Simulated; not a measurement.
# Gd2SeO2: the cost of one run

Method: DFT r²SCAN, scalar-relativistic, plane waves, PAW (the target; the first runs use scalar-relativistic PBE).

1 further run of the same task is left out (set aside as unsound or not needed).

## Step 1: The system as given

The structure is trigonal, space group P-3m1 (No. 164). The conventional cell has a = 3.936 Å, b = 3.936 Å, c = 6.704 Å, α = 90.00°, β = 90.00°, γ = 120.00°. Gd (site symmetry 3m) has 4 O at 2.35 Å and 3 Se at 2.95 Å as nearest neighbours. Around O (site symmetry 3m) lie 4 Gd at 2.35 Å. Se (site symmetry -3m) has 6 Gd at 2.95 Å as nearest neighbours.

Structure file:

```xyz
5
Lattice="3.9358 0.0000 0.0000 -1.9679 3.4085 0.0000 0.0000 0.0000 6.7035" Properties=species:S:1:pos:R:3 pbc="T T T"
Gd    0.0000    2.2723    1.8770
Gd    1.9679    1.1362    4.8266
O     0.0000    2.2723    4.2232
O     1.9679    1.1362    2.4803
Se    0.0000    0.0000    0.0000
```

Starting moments: Gd 7.00 μB.

## Step 2: Full relaxation (PBE, 6×6×4 mesh)

The input, input.yaml:

```yaml
crystal:
  lattice:
    - [3.9357578467, 0.0, 0.0]
    - [-1.9678789234, 3.4084662784, 0.0]
    - [0.0, 0.0, 6.7035476542]
  atoms:
    - { symbol: Gd, position: [0.3333333333, 0.6666666667, 0.28], spin: 7.0 }
    - { symbol: Gd, position: [0.6666666667, 0.3333333333, 0.72], spin: 7.0 }
    - { symbol: O, position: [0.3333333333, 0.6666666667, 0.63] }
    - { symbol: O, position: [0.6666666667, 0.3333333333, 0.37] }
    - { symbol: Se, position: [0.0, 0.0, 0.0] }
basis:
  ecutwfc: 420
  ecutrho_ratio: 4
kpoints:
  mp_grid: { grid: [6, 6, 4] }
hamiltonian:
  xc: pbe
scf:
  occupations: { method: gaussian, width: 0.05 }
output:
  forces: true
  stress: true
  eigenvalues: true
  populations: true
magnetization:
  spin_polarized: true
relax:
  f_tol: 0.03
  max_steps: 60
  cell: { stress_tol: 0.3 }
```

On the command line:

```console
dft run input.yaml --threads 4 --pin off --max-ram 8192MiB --backend cpu --events-out ev --progress --plain --runs-dir out
```

What time and memory should one allow on 4 threads of Arm Neoverse V1, shared host?

About 28 s, with a peak of 0.56 GiB.
